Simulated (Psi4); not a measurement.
**M06-L/6-31G(d) (spherical functions) run of Si2H4F2 (SMILES F[SiH2][SiH2]F)**

What is the vertical singlet–triplet gap of Si2H4F2 at M06-L/6-31G* (spherical functions)? 

The calculation is run with Psi4 1.11.

2 further runs of the same task are left out: 2 set aside as unsound or not needed.

### 1 The system as given

Si2H4F2 has 8 atoms, charge 0, and is taken as a singlet. As SMILES, `F[SiH2][SiH2]F`. The coordinates come from a PBE0-D4/def2-TZVP relaxation. This is one conformer, not always the lowest.

Bond lengths: F1–Si2 1.605 Å, Si2–Si3 2.350 Å, Si3–F4 1.605 Å, Si2–H5 1.485 Å, Si2–H6 1.487 Å, Si3–H7 1.487 Å, Si3–H8 1.485 Å. Some angles: F1–Si2–Si3 110.4°, Si2–Si3–F4 110.4°, F1–Si2–H5 108.0°, F1–Si2–H6 108.1°, Si3–Si2–H5 111.7°, Si3–Si2–H6 109.2°, Si2–Si3–H7 109.2°, Si2–Si3–H8 111.7°, F4–Si3–H7 108.1°, F4–Si3–H8 108.0°.

### 2 A single-point energy at M06-L/6-31G(d) (spherical functions)

Input file calc.inp:

```
memory 2200 mb

molecule mol {
  F
  Si 1 1.604767
  Si 2 2.349795 1 110.37254
  F 3 1.604801 2 110.37389 1 69.08474
  H 2 1.485348 1 108.04679 3 122.43957
  H 2 1.48738 5 109.31878 1 -117.38206
  H 3 1.487365 4 108.06599 2 -119.37581
  H 3 1.485256 7 109.31945 4 117.36461
  units angstrom
  symmetry c1
}

set basis 6-31G*
set reference rks
set puream true
set e_convergence 1e-09
set d_convergence 1e-08
set scf_type pk
set dft_radial_points 99
set dft_spherical_points 590

E = energy('m06-l')
```

Command:

```sh
$ psi4 -i calc.inp -o calc.out -n 1
```

calc.out (excerpt; [...] marks lines left out):

```text
[...]
  Running in c1 symmetry.
[...]
  Nuclear repulsion =  221.605023149629432
[...]
  Multiplicity = 1
[...]
  Nalpha       = 25
  Nbeta        = 25
[...]
    Number of basis functions: 72
[...]
   @RKS iter   1:  -781.01570026888430   -5.17179e-01   6.97786e-03 DIIS/ADIIS
[...]
   @RKS iter  11:  -781.10338833582523   -1.47793e-12   6.89649e-09 DIIS
[...]
    Orbital Energies [Eh]
    ---------------------
    Doubly Occupied:
       1A    -65.858412     2A    -65.858387     3A    -24.498229
       4A    -24.498213     5A     -5.277659     6A     -5.277625
       7A     -3.589336     8A     -3.589284     9A     -3.585490
      10A     -3.585268    11A     -3.585222    12A     -3.585090
      13A     -1.162206    14A     -1.161773    15A     -0.544111
      16A     -0.498763    17A     -0.419259    18A     -0.410977
      19A     -0.400466    20A     -0.398280    21A     -0.394352
      22A     -0.373082    23A     -0.321356    24A     -0.318496
      25A     -0.266198
[...]
  @RKS Final Energy:  -781.10338833582523
   => Energetics <=
    Nuclear Repulsion Energy =            221.6050231496294316
    One-Electron Energy =               -1525.5972735691198068
    Two-Electron Energy =                 587.3059269046819963
    DFT Exchange-Correlation Energy =     -64.4170648210168935
    Empirical Dispersion Energy =           0.0000000000000000
    VV10 Nonlocal Energy =                  0.0000000000000000
    Total Energy =                       -781.1033883358252297
[...]
 Multipole Moments:
 ------------------------------------------------------------------------------------
     Multipole            Electronic (a.u.)      Nuclear  (a.u.)        Total (a.u.)
 ------------------------------------------------------------------------------------
 L = 1.  Multiply by 2.5417464519 to convert [e a0] to [Debye]
 Dipole X            :          2.6492511           -3.0426810           -0.3934299
 Dipole Y            :         -1.3399264            1.5388745            0.1989481
 Dipole Z            :         -3.6083190            4.1438687            0.5355497
 Magnitude           :                                                    0.6936720
[...]
```

It took 38 s on 1 thread of Intel Xeon Platinum 8259CL at 2.50GHz (Skylake/Cascade Lake), shared host; peak memory 1.2 GiB.

### 3 The triplet: energy and gradient at UM06-L/6-31G(d) (spherical functions)

Input file f2h4si2.xyz:

```xyz
8
F2H4Si2
F     -1.934800     1.205800    -0.274500
Si    -0.357800     1.128100     0.012400
Si     0.358600    -1.109600     0.044100
F      0.281000    -1.742000    -1.428800
H      0.340100     1.914200    -1.037000
H     -0.099800     1.743700     1.341600
H      1.774800    -1.164000     0.495400
H     -0.477100    -1.941900     0.946800
```

Input file job.py:

```python
import psi4

psi4.set_memory('2200 MB')
psi4.set_num_threads(1)
psi4.core.set_output_file('psi4.out', False)

with open('f2h4si2.xyz') as f:
    atoms = ''.join(f.readlines()[2:])
molecule = psi4.geometry('0 3\n' + atoms + 'symmetry c1\nno_reorient\nno_com')

psi4.set_options({
    'reference': 'uks',
    'puream': True,
    'e_convergence': 1e-09,
    'd_convergence': 1e-08,
    'scf_type': 'pk',
    'dft_radial_points': 99,
    'dft_spherical_points': 590,
    'maxiter': 100,
})

energy_value = psi4.gradient('m06-l/6-31G*')
print('gradient / Eh bohr^-1')
print(energy_value.np.round(6))
for k, v in sorted(psi4.core.scalar_variables().items()):
    print(f'{k:45s} {v:18.10f}')
```

Command:

```sh
$ python job.py
```

psi4.out (excerpt; [...] marks lines left out):

```text
[...]
  Running in c1 symmetry.
[...]
  Nuclear repulsion =  221.605031983874795
[...]
  Multiplicity = 3
[...]
  Nalpha       = 26
  Nbeta        = 24
[...]
    Number of basis functions: 72
[...]
   @UKS iter   1:  -780.80946810243529   -3.10947e-01   6.60796e-03 DIIS/ADIIS
[...]
   @UKS iter  14:  -780.89109436218337   -1.13687e-12   4.59115e-09 DIIS
[...]
   @S^2 Observed:                2.003147580E+00
[...]
  @UKS Final Energy:  -780.89109436218337
   => Energetics <=
    Nuclear Repulsion Energy =            221.6050319838747953
    One-Electron Energy =               -1524.3872042724124185
    Two-Electron Energy =                 586.1968146450293489
    DFT Exchange-Correlation Energy =     -64.3057367186751492
    Empirical Dispersion Energy =           0.0000000000000000
    VV10 Nonlocal Energy =                  0.0000000000000000
    Total Energy =                       -780.8910943621833667
[...]
 Multipole Moments:
 ------------------------------------------------------------------------------------
     Multipole            Electronic (a.u.)      Nuclear  (a.u.)        Total (a.u.)
 ------------------------------------------------------------------------------------
 L = 1.  Multiply by 2.5417464519 to convert [e a0] to [Debye]
 Dipole X            :         25.6920317          -25.1994979            0.4925338
 Dipole Y            :          7.7521504           -7.5868724            0.1652780
 Dipole Z            :         24.6971828          -24.1731876            0.5239951
 Magnitude           :                                                    0.7378870
[...]
  -Total Gradient:
     Atom            X                  Y                   Z
    ------   -----------------  -----------------  -----------------
       1        0.020697541375    -0.001137141328    -0.004280712789
       2       -0.019524908721    -0.011315852206    -0.001034154788
       3       -0.002257828965     0.004012414091    -0.022077045854
       4       -0.006643221647     0.005842549890     0.019212312553
       5       -0.007638746237     0.011924611554     0.000577359737
       6        0.014884288655     0.001138614387    -0.003170454158
       7       -0.004286919535     0.002411593487     0.014444216225
       8        0.004961087489    -0.012812083864    -0.003467228824
[...]
```

The script printed:

```text
gradient / Eh bohr^-1
[[ 0.020698 -0.001137 -0.004281]
 [-0.019525 -0.011316 -0.001034]
 [-0.002258  0.004012 -0.022077]
 [-0.006643  0.005843  0.019212]
 [-0.007639  0.011925  0.000577]
 [ 0.014884  0.001139 -0.00317 ]
 [-0.004287  0.002412  0.014444]
 [ 0.004961 -0.012812 -0.003467]]
CURRENT ENERGY                                   -780.8910943622
CURRENT REFERENCE ENERGY                         -780.8910943622
DD SOLVATION ENERGY                                 0.0000000000
DFT FUNCTIONAL TOTAL ENERGY                      -780.8910943622
DFT TOTAL ENERGY                                 -780.8910943622
DFT VV10 ENERGY                                     0.0000000000
DFT XC ENERGY                                     -64.3057367187
GRID ELECTRONS ALPHA                               25.9999998560
GRID ELECTRONS BETA                                23.9999997912
GRID ELECTRONS TOTAL                               49.9999996472
NUCLEAR REPULSION ENERGY                          221.6050319839
ONE-ELECTRON ENERGY                             -1524.3872042724
PCM POLARIZATION ENERGY                             0.0000000000
PE ENERGY                                           0.0000000000
SCF ITERATION ENERGY                             -780.8910943622
SCF ITERATIONS                                     14.0000000000
SCF TOTAL ENERGY                                 -780.8910943622
TWO-ELECTRON ENERGY                               586.1968146450
XC GRID RADIAL POINTS                              99.0000000000
XC GRID SPHERICAL POINTS                          590.0000000000
XC GRID TOTAL POINTS                           444796.0000000000
```

Run time: 72 s. Hardware: 1 thread of Intel Xeon Platinum 8259CL at 2.50GHz (Skylake/Cascade Lake), shared host; peak memory 1.2 GiB.

### 4 Results

Level: M06-L/6-31G* (spherical functions).

```
                                        quantity          value
                           singlet: total energy  -781.10339 Eh
                          singlet: dipole moment         1.76 D
                            singlet: HOMO energy       -7.24 eV
                            singlet: LUMO energy       -0.98 eV
                          singlet: HOMO–LUMO gap        6.27 eV
                           triplet: total energy  -780.89109 Eh
                          triplet: dipole moment         1.88 D
     triplet: HOMO energy (highest over α and β)       -2.09 eV
                                   triplet: ⟨S²⟩          2.003
               triplet: largest force on an atom     1.162 eV/Å
vertical energy of the triplet above the singlet       5.777 eV
```

At this shape the triplet lies 5.78 eV (133 kcal/mol) above the singlet.
